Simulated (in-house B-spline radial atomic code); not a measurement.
# Mn¹⁹⁺: excited configurations

Wanted: excitation energies of Mn¹⁹⁺ as differences of total energies (ΔSCF).

Method: Dirac-Hartree-Fock, average of configuration, Fermi nucleus, basis-set limit. Code: in-house B-spline radial atomic code version 1.

## (1) The system

| Quantity | Value |
| --- | --- |
| element | manganese (Z = 25) |
| charge | +19 |
| electrons | 6 |
| configuration | [He] 2s2 2p2 |
| Hamiltonian | Dirac-Coulomb |
| nucleus | Fermi, rms radius 3.706 fm |

The outer shells:

[He] 2s2 2p2
```
[He] core
2s [↑↓]
2p [↑ ][↑ ][  ]
```

The boxes draw the filling by Hund's rule, which heavy ions in jj coupling don't follow; these runs average over all states of the configuration.

Input settings:

```ini
Z = 25
electrons = 6.0
configuration = [He] 2s2 2p2
hamiltonian = dirac
method = hf
spin_polarised = False
nucleus = fermi
rms_radius = 3.7057
mass_number = 55
atomic_mass = 54.93804304
speed_of_light = 137.035999084
```

From the earlier run of the reference: total energy -865.651420 hartree. Levels, eight at most:

| orbital | occupation | energy (eV) | <r> (bohr) |
| --- | --- | --- | --- |
| 1s1/2 | 2 | -7606.82 | 0.06050 |
| 2s1/2 | 2 | -1600.32 | 0.2594 |
| 2p1/2 | 0.666667 | -1540.78 | 0.2220 |
| 2p3/2 | 1.33333 | -1528.19 | 0.2244 |

## (2) Run with [He] 2s2 2p1 4s1

Settings: those of step 1 with these lines changed.

```diff
@@ -2,3 +2,3 @@
 electrons = 6.0
-configuration = [He] 2s2 2p2
+configuration = [He] 2s2 2p1 4s1
 hamiltonian = dirac
```

The program writes no log. Results of the run, from its result record (rounded, main fields):

```text
{
  "status": "converged",
  "scf [iteration, energy, orbital gradient]": [
    [1, -819.654922418, 2.08],
    [2, -822.849300353, 0.019],
    [3, -822.850403915, 0.00925],
    [4, -822.850669897, 0.00451],
    [5, -822.85075451, 0.000178],
    [6, -822.85075455, 5.33e-06],
    [7, -822.85075455, 4.44e-08]
  ],
  "energy [hartree]": {"total": -822.85075455, "kinetic": 836.518848804, "nuclear": -1720.59048412, "coulomb": 82.4330228323, "exact_exchange": -21.212142065},
  "breit [hartree]": {"gaunt": 0.2757448, "retardation": -0.01083947, "frequency_dependence": -0.0001299408},
  "qed [hartree]": {"self_energy": 0.300174, "uehling": -0.02495472, "wichmann_kroll": 0.0001412397},
  "recoil [hartree]": 0.007811682,
  "total_with_corrections [hartree]": -822.302806916,
  "orbitals [hartree, bohr; first row names the columns]": [
    ["name", "occ", "eps", "<r>"],
    ["1s1/2", 2.0, -283.49291, 0.060411],
    ["2s1/2", 2.0, -61.046682, 0.25617],
    ["2p1/2", 0.33333, -59.398315, 0.21819],
    ["2p3/2", 0.66667, -58.920226, 0.22047],
    ["4s1/2", 1.0, -13.47111, 1.1155]
  ],
  "sum_r [bohr^k]": {"-1": 68.82376, "1": 1.968398, "2": 1.620675},
  "energy_minus_base [hartree]": 42.8006658,
  "energy_minus_base_with_corrections [hartree]": 42.7815497
}
```

It took 0.22 s on 1 thread, shared host.

energy_minus_base is the energy less that of the reference run.

## (3) Configuration [He] 2s1 2p2 4p1

Settings: those of step 2 with these lines changed.

```diff
@@ -2,3 +2,3 @@
 electrons = 6.0
-configuration = [He] 2s2 2p1 4s1
+configuration = [He] 2s1 2p2 4p1
 hamiltonian = dirac
```

Result record:

```text
{
  "status": "converged",
  "scf [iteration, energy, orbital gradient]": [
    [1, -816.323518927, 2.61],
    [2, -819.930230289, 0.0544],
    [3, -819.932059034, 0.0267],
    [4, -819.9325008, 0.0131],
    [5, -819.932642118, 0.000231],
    [6, -819.932642235, 7.68e-06],
    [7, -819.932642235, 4.6e-08]
  ],
  "energy [hartree]": {"total": -819.932642235, "kinetic": 832.726322606, "nuclear": -1715.93181408, "coulomb": 81.7472085551, "exact_exchange": -18.4743593129},
  "breit [hartree]": {"gaunt": 0.2835789, "retardation": -0.01512152, "frequency_dependence": -0.0003821247},
  "qed [hartree]": {"self_energy": 0.2830693, "uehling": -0.02358778, "wichmann_kroll": 0.000133531},
  "recoil [hartree]": 0.007344467,
  "total_with_corrections [hartree]": -819.397607419,
  "orbitals [hartree, bohr; first row names the columns]": [
    ["name", "occ", "eps", "<r>"],
    ["1s1/2", 2.0, -282.74904, 0.060503],
    ["2s1/2", 1.0, -61.127958, 0.25647],
    ["2p1/2", 0.66667, -58.804822, 0.21878],
    ["2p3/2", 1.3333, -58.327669, 0.22109],
    ["4p1/2", 0.33333, -13.093774, 1.0979],
    ["4p3/2", 0.66667, -13.043589, 1.1024]
  ],
  "sum_r [bohr^k]": {"-1": 68.6374, "1": 1.91905, "2": 1.577164},
  "energy_minus_base [hartree]": 45.7187781,
  "energy_minus_base_with_corrections [hartree]": 45.6867492
}
```

It took 0.25 s on 1 thread, shared host.

## (4) [He] 2s2 2p1 5d1

Settings: those of step 3 with these lines changed.

```diff
@@ -2,3 +2,3 @@
 electrons = 6.0
-configuration = [He] 2s1 2p2 4p1
+configuration = [He] 2s2 2p1 5d1
 hamiltonian = dirac
```

Result record:

```text
{
  "status": "converged",
  "scf [iteration, energy, orbital gradient]": [
    [1, -814.266876476, 2.06],
    [2, -817.489113287, 0.0208],
    [3, -817.490059012, 0.011],
    [4, -817.490301128, 0.00578],
    [5, -817.490384833, 0.000334],
    [6, -817.490384923, 3.74e-06],
    [7, -817.490384923, 7.14e-08]
  ],
  "energy [hartree]": {"total": -817.490384923, "kinetic": 831.011092321, "nuclear": -1707.98923456, "coulomb": 80.6254681726, "exact_exchange": -21.1377108526},
  "breit [hartree]": {"gaunt": 0.2736748, "retardation": -0.01057315, "frequency_dependence": -0.0001336242},
  "qed [hartree]": {"self_energy": 0.2985517, "uehling": -0.02483056, "wichmann_kroll": 0.000140539},
  "recoil [hartree]": 0.007755576,
  "total_with_corrections [hartree]": -816.945799623,
  "orbitals [hartree, bohr; first row names the columns]": [
    ["name", "occ", "eps", "<r>"],
    ["1s1/2", 2.0, -283.88739, 0.060408],
    ["2s1/2", 2.0, -61.353351, 0.25616],
    ["2p1/2", 0.33333, -59.729597, 0.2181],
    ["2p3/2", 0.66667, -59.250871, 0.22038],
    ["5d3/2", 0.4, -8.1147857, 1.6979],
    ["5d5/2", 0.6, -8.1079748, 1.6995]
  ],
  "sum_r [bohr^k]": {"-1": 68.31971, "1": 2.551628, "2": 3.497061},
  "energy_minus_base [hartree]": 48.1610354,
  "energy_minus_base_with_corrections [hartree]": 48.138557
}
```

It took 0.49 s on 1 thread, shared host.

## (5) [He] 2s1 2p2 6p1

Settings: those of step 4 with these lines changed.

```diff
@@ -2,3 +2,3 @@
 electrons = 6.0
-configuration = [He] 2s2 2p1 5d1
+configuration = [He] 2s1 2p2 6p1
 hamiltonian = dirac
```

Result record:

```text
{
  "status": "converged",
  "scf [iteration, energy, orbital gradient]": [
    [1, -808.962068588, 2.62],
    [2, -812.587818689, 0.0539],
    [3, -812.589370567, 0.0267],
    [4, -812.58976285, 0.0133],
    [5, -812.589896192, 0.000146],
    [6, -812.589896347, 1.08e-05],
    [7, -812.589896347, 4.53e-08]
  ],
  "energy [hartree]": {"total": -812.589896347, "kinetic": 825.330031097, "nuclear": -1697.94338969, "coulomb": 78.447441537, "exact_exchange": -18.4239792937},
  "breit [hartree]": {"gaunt": 0.2813721, "retardation": -0.01464412, "frequency_dependence": -0.0003697293},
  "qed [hartree]": {"self_energy": 0.283092, "uehling": -0.02359235, "wichmann_kroll": 0.0001335561},
  "recoil [hartree]": 0.007300709,
  "total_with_corrections [hartree]": -812.05660419,
  "orbitals [hartree, bohr; first row names the columns]": [
    ["name", "occ", "eps", "<r>"],
    ["1s1/2", 2.0, -283.4507, 0.060497],
    ["2s1/2", 1.0, -61.736023, 0.25626],
    ["2p1/2", 0.66667, -59.425005, 0.21883],
    ["2p3/2", 1.3333, -58.946883, 0.22114],
    ["6p1/2", 0.33333, -5.726176, 2.5707],
    ["6p3/2", 0.66667, -5.7116596, 2.5774]
  ],
  "sum_r [bohr^k]": {"-1": 67.91786, "1": 3.39317, "2": 7.639344},
  "energy_minus_base [hartree]": 53.061524,
  "energy_minus_base_with_corrections [hartree]": 53.0277525
}
```

Wall time 0.4 s (1 thread, shared host).

## (6) Run with [He] 2s2 2p1 6f1

Settings: those of step 5 with these lines changed.

```diff
@@ -2,3 +2,3 @@
 electrons = 6.0
-configuration = [He] 2s1 2p2 6p1
+configuration = [He] 2s2 2p1 6f1
 hamiltonian = dirac
```

Result record:

```text
{
  "status": "converged",
  "scf [iteration, energy, orbital gradient]": [
    [1, -811.714371239, 2.06],
    [2, -814.946106236, 0.0211],
    [3, -814.947032089, 0.0111],
    [4, -814.947269708, 0.00587],
    [5, -814.947352155, 0.000333],
    [6, -814.947352246, 3.66e-06],
    [7, -814.947352247, 7.15e-08]
  ],
  "energy [hartree]": {"total": -814.947352246, "kinetic": 828.458285017, "nuclear": -1701.71420954, "coulomb": 79.4227814623, "exact_exchange": -21.114209182},
  "breit [hartree]": {"gaunt": 0.2734683, "retardation": -0.01051947, "frequency_dependence": -0.0001346282},
  "qed [hartree]": {"self_energy": 0.2985765, "uehling": -0.02483283, "wichmann_kroll": 0.0001405519},
  "recoil [hartree]": 0.007733391,
  "total_with_corrections [hartree]": -814.402920434,
  "orbitals [hartree, bohr; first row names the columns]": [
    ["name", "occ", "eps", "<r>"],
    ["1s1/2", 2.0, -284.14002, 0.060408],
    ["2s1/2", 2.0, -61.575726, 0.25607],
    ["2p1/2", 0.33333, -59.959109, 0.218],
    ["2p3/2", 0.66667, -59.479942, 0.22028],
    ["6f5/2", 0.42857, -5.568589, 2.3925],
    ["6f7/2", 0.57143, -5.5668921, 2.3933]
  ],
  "sum_r [bohr^k]": {"-1": 68.0687, "1": 3.245425, "2": 6.711091},
  "energy_minus_base [hartree]": 50.7040681,
  "energy_minus_base_with_corrections [hartree]": 50.6814362
}
```

Wall time 0.64 s (1 thread, shared host).

## (7) All configurations in order

| net move | configuration | energy above the reference (eV) | with Breit, QED, recoil (eV) | largest <r> (bohr) |
| --- | --- | --- | --- | --- |
| 2p → 4s | [He] 2s2 2p1 4s1 | 1164.67 | 1164.15 | 1.12 |
| 2s → 4p | [He] 2s1 2p2 4p1 | 1244.07 | 1243.20 | 1.10 |
| 2p → 5d | [He] 2s2 2p1 5d1 | 1310.53 | 1309.92 | 1.70 |
| 2p → 6f | [He] 2s2 2p1 6f1 | 1379.73 | 1379.11 | 2.39 |
| 2s → 6p | [He] 2s1 2p2 6p1 | 1443.88 | 1442.96 | 2.58 |

Quantum defects of the promoted electron, δ = n − ζ/√(−2ε) with ζ = 20 and ε its orbital energy in hartree:

| promotion | δ |
| --- | --- |
| 2p → 4s | 0.147 |
| 2s → 4p | 0.087 |
| 2p → 5d | 0.034 |
| 2p → 6f | 0.007 |
| 2s → 6p | 0.085 |

**Reading.** The energies run from 1164.67 eV (2p → 4s) to 1443.88 eV (2s → 6p). Two partly filled shells share a symmetry and can mix in the average, which may lower the energy, for: 2s → 4p; 2s → 6p. These are averages over configurations, without correlation, not spectroscopic levels.
